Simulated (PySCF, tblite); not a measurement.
# CH₄AsOSe+: diradical character

Aim: compute the diradical character of CH₄AsOSe+ (`CO[As+][SeH]`).

Programs: tblite 0.8.0 and PySCF 2.14.0, with routines of our own; each step states its level. All values are computed. Atoms count from 0.

## 1. The starting structure

8 atoms, charge 1, high-spin multiplicity 3; geometry from: distance geometry.

## 2. Geometry optimisation with GFN2-xTB, multiplicity 3

Job settings and geometry (Å):

```
{"job": {"kind": "relax", "method": "GFN2-xTB"}, "charge": 1, "multiplicity": 3}
As     0.634500    -1.141200     0.954300
O     -0.590100     0.188300     1.303500
C     -1.224200     0.422600     0.078400
Se     2.511400    -0.063300    -0.092500
H     -0.748500     1.296400    -0.435400
H     -2.277000     0.682600     0.255500
H     -1.183100    -0.435900    -0.603300
H      2.876900    -0.949400    -1.304900
```

Launch:

```
$ OMP_NUM_THREADS=1 python exch_run.py task.json out
```

The driver reads the jobs from task.json and runs them one after another.

Standard output:

```text
step      E/eV     max force
  0    -360.93195    2.454
  1    -361.06798    1.535
  2    -361.18011    0.992
  3    -361.25123    0.951
  4    -361.30587    0.770
  5    -361.36996    0.660
  6    -361.40712    0.697
  7    -361.43150    0.547
  8    -361.45210    0.464
  9    -361.46446    0.358
 10    -361.47139    0.241
 11    -361.47690    0.225
 12    -361.48026    0.146
 13    -361.48287    0.171
 14    -361.48499    0.151
 15    -361.48638    0.105
 16    -361.48732    0.092
 17    -361.48826    0.107
 18    -361.48937    0.117
 19    -361.49053    0.088
 20    -361.49139    0.083
 21    -361.49187    0.056
 22    -361.49217    0.052
 23    -361.49247    0.052
 24    -361.49274    0.044
 25    -361.49302    0.049
 26    -361.49339    0.063
 27    -361.49395    0.080
 28    -361.49488    0.101
 29    -361.49656    0.168
 30    -361.49970    0.250
 31    -361.50480    0.381
 32    -361.51452    0.434
 33    -361.52978    0.323
 34    -361.50868    0.599
 35    -361.54366    0.255
 36    -361.54808    0.219
 37    -361.55606    0.331
 38    -361.56107    0.217
 39    -361.56562    0.190
 40    -361.57260    0.197
 41    -361.57650    0.226
 42    -361.58393    0.234
 43    -361.59393    0.367
 44    -361.60202    0.290
 45    -361.60754    0.159
 46    -361.60962    0.119
 47    -361.61027    0.078
 48    -361.61069    0.062
 49    -361.61092    0.063
 50    -361.61131    0.068
 51    -361.61185    0.077
 52    -361.61292    0.121
 53    -361.61488    0.177
 54    -361.61830    0.238
 55    -361.62230    0.262
 56    -361.62632    0.243
 57    -361.63018    0.164
 58    -361.63179    0.162
 59    -361.63492    0.145
 60    -361.63783    0.138
 61    -361.63982    0.106
 62    -361.64082    0.114
 63    -361.64145    0.070
 64    -361.64180    0.028
 65    -361.64192    0.036
 66    -361.64205    0.029
 67    -361.64215    0.029
 68    -361.64226    0.025
 69    -361.64233    0.018
```

Along the way: (not every step is listed)

```
step  energy from step 0 (eV)  largest force (eV/Å)
   0                   0.0000                2.4542
   1                  -0.1360                1.5351
   2                  -0.2482                0.9920
   3                  -0.3193                0.9506
   4                  -0.3739                0.7704
   5                  -0.4380                0.6604
   6                  -0.4752                0.6968
   7                  -0.4996                0.5473
   8                  -0.5202                0.4642
  13                  -0.5509                0.1712
  18                  -0.5574                0.1174
  23                  -0.5605                0.0520
  28                  -0.5629                0.1012
  33                  -0.5978                0.3229
  38                  -0.6291                0.2175
  43                  -0.6620                0.3667
  48                  -0.6787                0.0619
  53                  -0.6829                0.1772
  58                  -0.6998                0.1618
  63                  -0.7095                0.0700
  64                  -0.7099                0.0281
  65                  -0.7100                0.0359
  66                  -0.7101                0.0289
  67                  -0.7102                0.0291
  68                  -0.7103                0.0248
  69                  -0.7104                0.0181
```

Close pairs (by a distance rule), those that changed most:

```
   bond  before (Å)  after (Å)  change (Å)
 Se3–H7       1.546      1.462      -0.083
 As0–O1       1.841      1.803      -0.038
  C2–H4       1.120      1.093      -0.027
As0–Se3       2.404      2.399      -0.006
  C2–H6       1.097      1.094      -0.003
  O1–C2       1.399      1.398      -0.002
  C2–H5       1.099      1.100      +0.001
```

The next job starts from the end point, and lists it.

## 3. Optimising the geometry at PBE0-D3(BJ)/def2-SVP, multiplicity 3

Job settings and geometry (Å):

```
{"job": {"kind": "geom", "xc": "PBE0", "basis": "def2-SVP", "d3": "d3bj", "grid": 1, "mult": 3}, "charge": 1, "multiplicity": 3}
As     0.707452    -1.325625     0.712920
O     -0.070827     0.269741     0.399127
C     -1.384565     0.482567    -0.027590
Se     2.708695    -0.106186     0.201913
H     -1.387253     1.363627    -0.674281
H     -2.010297     0.711119     0.847782
H     -1.819338    -0.377510    -0.544554
H      3.274148    -0.998808    -0.808847
```

Standard output:

```text
step   0  E = -4751.49274760  max force = 0.017757
step   1  E = -4751.49500983  max force = 0.008347
step   2  E = -4751.49561287  max force = 0.003199
step   3  E = -4751.49596478  max force = 0.002829
step   4  E = -4751.49606831  max force = 0.002391
step   5  E = -4751.49612428  max force = 0.001123
step   6  E = -4751.49613894  max force = 0.000973
step   7  E = -4751.49616925  max force = 0.003739
step   8  E = -4751.49620636  max force = 0.003040
step   9  E = -4751.49623515  max force = 0.001456
step  10  E = -4751.49624729  max force = 0.000401
optimisation converged
```

Wall time 50 s (1 thread of AMD EPYC 9R45, shared host); peak memory 0.45 GiB.

Along the way:

```
step  energy from step 0 (eV)  largest force component (eV/Å)
   0                   0.0000                          0.9131
   1                  -0.0616                          0.4292
   2                  -0.0780                          0.1645
   3                  -0.0875                          0.1455
   4                  -0.0904                          0.1230
   5                  -0.0919                          0.0577
   6                  -0.0923                          0.0500
   7                  -0.0931                          0.1923
   8                  -0.0941                          0.1563
   9                  -0.0949                          0.0749
  10                  -0.0952                          0.0206
```

Distances of close pairs at the start and the end, largest changes first:

```
   bond  before (Å)  after (Å)  change (Å)
As0–Se3       2.399      2.440      +0.042
  O1–C2       1.398      1.428      +0.030
 Se3–H7       1.462      1.483      +0.021
  C2–H6       1.094      1.100      +0.006
 As0–O1       1.803      1.797      -0.006
  C2–H4       1.093      1.097      +0.004
  C2–H5       1.100      1.103      +0.003
```

The final coordinates are the input of the step that follows.

```
                       at the end point  value
point group (found at 0.08 Å tolerance)     C1
                                   ⟨S²⟩  2.008
```

## 4. Relaxing the molecule at PBE0-D3(BJ)/def2-SVP, multiplicity 1 (broken symmetry allowed)

Job settings and geometry (Å):

```
{"job": {"kind": "geom", "xc": "PBE0", "basis": "def2-SVP", "d3": "d3bj", "grid": 1, "mult": 1, "from_first": true, "bs": true}, "charge": 1, "multiplicity": 1}
As     0.653124    -1.260589     1.244628
O     -0.013874     0.316147     0.699173
C     -1.192385     0.509155    -0.083014
Se     2.543513    -0.201029     0.122997
H     -1.091005     1.479814    -0.584454
H     -2.056092     0.545516     0.601956
H     -1.334585    -0.295256    -0.819731
H      2.509318    -1.074832    -1.075084
```

Standard output:

```text
step   0  E = -4751.49409607  max force = 0.003799
step   1  E = -4751.49703268  max force = 0.007699
step   2  E = -4751.50886669  max force = 0.032304
step   3  E = -4751.53258928  max force = 0.032910
step   4  E = -4751.54949758  max force = 0.020140
step   5  E = -4751.55744461  max force = 0.011875
step   6  E = -4751.55849874  max force = 0.002597
step   7  E = -4751.55864589  max force = 0.002199
step   8  E = -4751.55875933  max force = 0.001597
step   9  E = -4751.55889902  max force = 0.001554
step  10  E = -4751.55907321  max force = 0.002293
step  11  E = -4751.55924488  max force = 0.002285
step  12  E = -4751.55931027  max force = 0.000892
step  13  E = -4751.55931712  max force = 0.000340
optimisation converged
```

It took 68 s on 1 thread of AMD EPYC 9R45, shared host; peak memory 0.45 GiB.

The steps of the relaxation:

```
step  energy from step 0 (eV)  largest force component (eV/Å)
   0                   0.0000                          0.1954
   1                  -0.0799                          0.3959
   2                  -0.4019                          1.6611
   3                  -1.0475                          1.6923
   4                  -1.5076                          1.0356
   5                  -1.7238                          0.6106
   6                  -1.7525                          0.1335
   7                  -1.7565                          0.1131
   8                  -1.7596                          0.0821
   9                  -1.7634                          0.0799
  10                  -1.7681                          0.1179
  11                  -1.7728                          0.1175
  12                  -1.7746                          0.0459
  13                  -1.7748                          0.0175
```

Distances of close pairs at the start and the end, largest changes first:

```
   bond  before (Å)  after (Å)  change (Å)
As0–Se3       2.440      2.272      -0.168
 As0–O1       1.797      1.721      -0.076
  O1–C2       1.428      1.440      +0.013
  C2–H5       1.103      1.098      -0.005
 Se3–H7       1.483      1.480      -0.003
  C2–H4       1.097      1.098      +0.001
  C2–H6       1.100      1.100      +0.000
```

The end geometry:

```
As    0.6053   -1.5015    0.3985
O     0.0893    0.0873   -0.0142
C    -1.2908    0.4936   -0.0833
Se    2.8465   -1.1600    0.2457
H    -1.4713    0.8549   -1.1044
H    -1.4229    1.3179    0.6301
H    -1.9776   -0.3318    0.1567
H     2.6396    0.2584   -0.1227
```

```
                       at the end point  value
point group (found at 0.08 Å tolerance)     Cs
                                   ⟨S²⟩  0.000
```

## 5. Diradical character: CASSCF and SC-NEVPT2/def2-SVP (2,2), geometry of multiplicity 3

Settings changed since step 4:

```diff
@@ -1,2 +1,2 @@
-{"job": {"kind": "geom", "xc": "PBE0", "basis": "def2-SVP", "d3": "d3bj", "grid": 1, "mult": 1, "from_first": true, "bs": true}, "charge": 1, "multiplicity": 1}
+{"job": {"kind": "cas", "basis": "def2-SVP", "active": "magnetic"}, "charge": 1, "high_spin_multiplicity": 3}
 As     0.653124    -1.260589     1.244628
```

Level: CASSCF and SC-NEVPT2/def2-SVP spin states, gas phase.

Standard output:

```text
start orbitals: natural orbitals of the high-spin HF determinant (converged)
active space: 2 electrons in 2 orbitals, 41 closed; orbitals optimised for multiplicities 3 1
macro   0  E = -4748.1250590098  dE =  0.000e+00  |g| = 3.404e-02
macro   1  E = -4748.1255182972  dE = -4.593e-04  |g| = 1.261e-02
macro   2  E = -4748.1256281303  dE = -1.098e-04  |g| = 7.025e-03
macro   3  E = -4748.1256449394  dE = -1.681e-05  |g| = 4.050e-03
macro   4  E = -4748.1256522893  dE = -7.350e-06  |g| = 2.403e-03
macro   5  E = -4748.1256544981  dE = -2.209e-06  |g| = 1.896e-03
macro   6  E = -4748.1256555415  dE = -1.043e-06  |g| = 1.079e-03
macro   7  E = -4748.1256558444  dE = -3.029e-07  |g| = 5.738e-04
macro   8  E = -4748.1256559470  dE = -1.026e-07  |g| = 3.079e-04
macro   9  E = -4748.1256559980  dE = -5.099e-08  |g| = 2.024e-04
CASSCF converged, mean energy = -4748.1256559980
2S+1 = 3  root 0  E(CAS) = -4748.12578054  E(NEVPT2) = -4748.88651316  occupations 1.000 1.000
2S+1 = 1  root 0  E(CAS) = -4748.12553146  E(NEVPT2) = -4748.88772605  occupations 1.188 0.812
2S+1 = 1  root 1  E(CAS) = -4747.99385259  E(NEVPT2) = -4748.90882874  occupations 1.999 0.001
2S+1 = 1  root 2  E(CAS) = -4747.83140020  E(NEVPT2) = -4748.72973518  occupations 2.000 0.000
D(spin-spin) = -0.0733 cm-1, E/D = 0.015
D(spin-orbit) = -1.6552 cm-1, D(total) = -1.6906 cm-1, E/D = 0.007
```

Run time: 4.3 s. Hardware: 1 thread of AMD EPYC 9R45, shared host; peak memory 0.45 GiB.

J and the spin gap of this run are not to be taken as properties: root 1 of multiplicity 1 falls 13 kcal/mol below the states compared once NEVPT2 is added, so the orbitals were not made for the lowest state.

Mulliken spin populations of the high-spin state:

```
atom  value (e)
 As0       0.95
  O1       0.06
  C2       0.00
 Se3       0.97
  H4       0.00
  H5       0.00
  H6       0.00
  H7       0.01
```

## 6. Diradical character: CASSCF and SC-NEVPT2/def2-SVP (4,4), geometry of multiplicity 3

Settings changed since step 5:

```diff
@@ -1,2 +1,2 @@
-{"job": {"kind": "cas", "basis": "def2-SVP", "active": "magnetic"}, "charge": 1, "high_spin_multiplicity": 3}
+{"job": {"kind": "cas", "basis": "def2-SVP", "active": "natural", "max": 4, "thr": 0.006, "orbitals": "low"}, "charge": 1, "high_spin_multiplicity": 3}
 As     0.653124    -1.260589     1.244628
```

Method: CASSCF and SC-NEVPT2/def2-SVP spin states, gas phase.

Standard output:

```text
start orbitals: natural orbitals of the high-spin HF determinant (converged)
active space: 4 electrons in 4 orbitals, 40 closed; orbitals optimised for multiplicities 1
macro   0  E = -4748.1327043026  dE =  0.000e+00  |g| = 6.072e-02
macro   1  E = -4748.1365905205  dE = -3.886e-03  |g| = 2.382e-02
macro   2  E = -4748.1374395955  dE = -8.491e-04  |g| = 1.413e-02
macro   3  E = -4748.1375994342  dE = -1.598e-04  |g| = 6.836e-03
macro   4  E = -4748.1376689442  dE = -6.951e-05  |g| = 3.530e-03
macro   5  E = -4748.1376897782  dE = -2.083e-05  |g| = 3.498e-03
macro   6  E = -4748.1377019251  dE = -1.215e-05  |g| = 2.385e-03
macro   7  E = -4748.1377063689  dE = -4.444e-06  |g| = 1.794e-03
macro   8  E = -4748.1377087496  dE = -2.381e-06  |g| = 1.022e-03
macro   9  E = -4748.1377105709  dE = -1.821e-06  |g| = 8.745e-04
macro  10  E = -4748.1377127320  dE = -2.161e-06  |g| = 8.985e-04
macro  11  E = -4748.1377154960  dE = -2.764e-06  |g| = 1.149e-03
macro  12  E = -4748.1377194978  dE = -4.002e-06  |g| = 1.526e-03
macro  13  E = -4748.1377244630  dE = -4.965e-06  |g| = 1.819e-03
macro  14  E = -4748.1377289786  dE = -4.516e-06  |g| = 1.560e-03
macro  15  E = -4748.1377308389  dE = -1.860e-06  |g| = 9.708e-04
macro  16  E = -4748.1377324214  dE = -1.583e-06  |g| = 5.866e-04
macro  17  E = -4748.1377325866  dE = -1.653e-07  |g| = 4.667e-04
macro  18  E = -4748.1377327435  dE = -1.568e-07  |g| = 1.782e-04
macro  19  E = -4748.1377327786  dE = -3.514e-08  |g| = 1.429e-04
CASSCF converged, mean energy = -4748.1377327786
2S+1 = 3  root 0  E(CAS) = -4748.13703016  E(NEVPT2) = -4748.87625394  occupations 1.982 1.000 1.000 0.018
2S+1 = 3  root 1  E(CAS) = -4747.87436272  E(NEVPT2) = -4748.66501653  occupations 1.666 1.153 0.996 0.185
2S+1 = 1  root 0  E(CAS) = -4748.13773278  E(NEVPT2) = -4748.87796744  occupations 1.982 1.222 0.779 0.017
2S+1 = 1  root 1  E(CAS) = -4748.00502677  E(NEVPT2) = -4748.87870315  occupations 1.999 1.968 0.029 0.004
2S+1 = 1  root 2  E(CAS) = -4747.87194970  E(NEVPT2) = -4748.66389238  occupations 1.672 1.240 0.914 0.174
D(spin-spin) = -0.0784 cm-1, E/D = 0.013
D(spin-orbit) = -12.0577 cm-1, D(total) = -12.0313 cm-1, E/D = 0.010
```

Run time: 3 s. Hardware: 1 thread of AMD EPYC 9R45, shared host; peak memory 0.45 GiB.

J and the spin gap of this run are not to be taken as properties: the orbitals were optimised for multiplicity 1 alone, so the other state lies too high.

## 7. Diradical character: HF/def2-SVP, geometry of multiplicity 3

Settings changed since step 6:

```diff
@@ -1,2 +1,2 @@
-{"job": {"kind": "cas", "basis": "def2-SVP", "active": "natural", "max": 4, "thr": 0.006, "orbitals": "low"}, "charge": 1, "high_spin_multiplicity": 3}
+{"job": {"kind": "bs", "xc": "HF", "basis": "def2-SVP", "rks": true, "grid": 1}, "charge": 1, "high_spin_multiplicity": 3}
 As     0.653124    -1.260589     1.244628
```

Method: HF/def2-SVP high-spin, broken-symmetry and restricted single points, gas phase.

Standard output:

```text
high-spin state, multiplicity 3
final grid: 70056 points
cycle   1  E = -4748.0301234232  dE = -1.174e+00  |g| = 3.715e-01  |ddm| = 2.086e+00
cycle   2  E = -4748.1101057267  dE = -7.998e-02  |g| = 2.013e-01  |ddm| = 5.887e-01
cycle   3  E = -4748.1275747891  dE = -1.747e-02  |g| = 7.283e-02  |ddm| = 1.855e-01
cycle   4  E = -4748.1315767560  dE = -4.002e-03  |g| = 2.350e-02  |ddm| = 9.436e-02
cycle   5  E = -4748.1328231953  dE = -1.246e-03  |g| = 1.515e-02  |ddm| = 5.620e-02
cycle   6  E = -4748.1335421771  dE = -7.190e-04  |g| = 1.070e-02  |ddm| = 4.408e-02
cycle   7  E = -4748.1341861794  dE = -6.440e-04  |g| = 7.498e-03  |ddm| = 5.280e-02
cycle   8  E = -4748.1346314614  dE = -4.453e-04  |g| = 3.791e-03  |ddm| = 6.018e-02
cycle   9  E = -4748.1347352386  dE = -1.038e-04  |g| = 2.279e-03  |ddm| = 2.584e-02
cycle  10  E = -4748.1347733746  dE = -3.814e-05  |g| = 1.343e-03  |ddm| = 1.629e-02
cycle  11  E = -4748.1347881943  dE = -1.482e-05  |g| = 6.544e-04  |ddm| = 1.300e-02
cycle  12  E = -4748.1347903352  dE = -2.141e-06  |g| = 3.619e-04  |ddm| = 3.878e-03
cycle  13  E = -4748.1347908720  dE = -5.368e-07  |g| = 2.219e-04  |ddm| = 2.767e-03
cycle  14  E = -4748.1347910430  dE = -1.710e-07  |g| = 1.179e-04  |ddm| = 1.088e-03
cycle  15  E = -4748.1347910865  dE = -4.349e-08  |g| = 6.872e-05  |ddm| = 5.806e-04
cycle  16  E = -4748.1347911081  dE = -2.163e-08  |g| = 4.264e-05  |ddm| = 3.773e-04
cycle  17  E = -4748.1347911178  dE = -9.664e-09  |g| = 2.624e-05  |ddm| = 2.678e-04
converged SCF energy = -4748.1347911178

broken-symmetry state, M_S = 0, start: spins of the second site flipped
final grid: 34912 points
cycle   1  E = -4748.1328717951  dE = -8.419e-03  |g| = 3.395e-02  |ddm| = 1.212e-01
cycle   2  E = -4748.1343161461  dE = -1.444e-03  |g| = 1.544e-02  |ddm| = 5.157e-02
cycle   3  E = -4748.1348175587  dE = -5.014e-04  |g| = 6.310e-03  |ddm| = 4.377e-02
cycle   4  E = -4748.1348878391  dE = -7.028e-05  |g| = 4.177e-03  |ddm| = 1.248e-02
cycle   5  E = -4748.1349572098  dE = -6.937e-05  |g| = 2.123e-03  |ddm| = 1.940e-02
cycle   6  E = -4748.1349789442  dE = -2.173e-05  |g| = 1.458e-03  |ddm| = 1.070e-02
cycle   7  E = -4748.1349930252  dE = -1.408e-05  |g| = 7.841e-04  |ddm| = 1.209e-02
cycle   8  E = -4748.1349976114  dE = -4.586e-06  |g| = 3.312e-04  |ddm| = 8.699e-03
cycle   9  E = -4748.1349982034  dE = -5.920e-07  |g| = 1.779e-04  |ddm| = 2.555e-03
cycle  10  E = -4748.1349983538  dE = -1.504e-07  |g| = 9.512e-05  |ddm| = 1.116e-03
cycle  11  E = -4748.1349983956  dE = -4.174e-08  |g| = 4.166e-05  |ddm| = 6.323e-04
cycle  12  E = -4748.1349984023  dE = -6.736e-09  |g| = 1.857e-05  |ddm| = 2.297e-04
converged SCF energy = -4748.1349984023

<S^2> high spin = 2.0277, broken symmetry = 1.0292
E(HS) - E(BS) = 45.49 cm-1
J_noodleman = -45.49 cm-1
J_unprojected = -22.75 cm-1
J_yamaguchi = -45.56 cm-1

restricted closed-shell singlet
final grid: 34912 points
cycle   1  E = -4748.0679644731  dE = -6.800e-02  |g| = 3.640e-01  |ddm| = 1.318e+00
cycle   2  E = -4748.0882979302  dE = -2.033e-02  |g| = 2.597e-01  |ddm| = 7.461e-01
cycle   3  E = -4748.1000960722  dE = -1.180e-02  |g| = 2.296e-02  |ddm| = 2.464e-01
cycle   4  E = -4748.1005006367  dE = -4.046e-04  |g| = 1.215e-02  |ddm| = 4.746e-02
cycle   5  E = -4748.1007155983  dE = -2.150e-04  |g| = 7.608e-03  |ddm| = 4.058e-02
cycle   6  E = -4748.1008195616  dE = -1.040e-04  |g| = 3.697e-03  |ddm| = 3.089e-02
cycle   7  E = -4748.1008804669  dE = -6.091e-05  |g| = 1.898e-03  |ddm| = 3.225e-02
cycle   8  E = -4748.1008961452  dE = -1.568e-05  |g| = 8.843e-04  |ddm| = 1.767e-02
cycle   9  E = -4748.1008993825  dE = -3.237e-06  |g| = 4.181e-04  |ddm| = 8.263e-03
cycle  10  E = -4748.1009000102  dE = -6.277e-07  |g| = 1.975e-04  |ddm| = 3.801e-03
cycle  11  E = -4748.1009001325  dE = -1.223e-07  |g| = 1.187e-04  |ddm| = 1.334e-03
cycle  12  E = -4748.1009001825  dE = -5.002e-08  |g| = 5.246e-05  |ddm| = 9.185e-04
cycle  13  E = -4748.1009001923  dE = -9.859e-09  |g| = 2.012e-05  |ddm| = 4.188e-04
converged SCF energy = -4748.1009001923
```

Wall time 2.1 s (1 thread of AMD EPYC 9R45, shared host); peak memory 0.45 GiB.

From this job:

```
                                                                           quantity          value
                                                                      J (Yamaguchi)       -46 cm⁻¹
                                                      low less high spin, projected  -0.3 kcal/mol
closed shell less high spin (no spin gap: the broken-symmetry state lies far lower)  21.3 kcal/mol
```

(Part 1 of 4 ends here.)
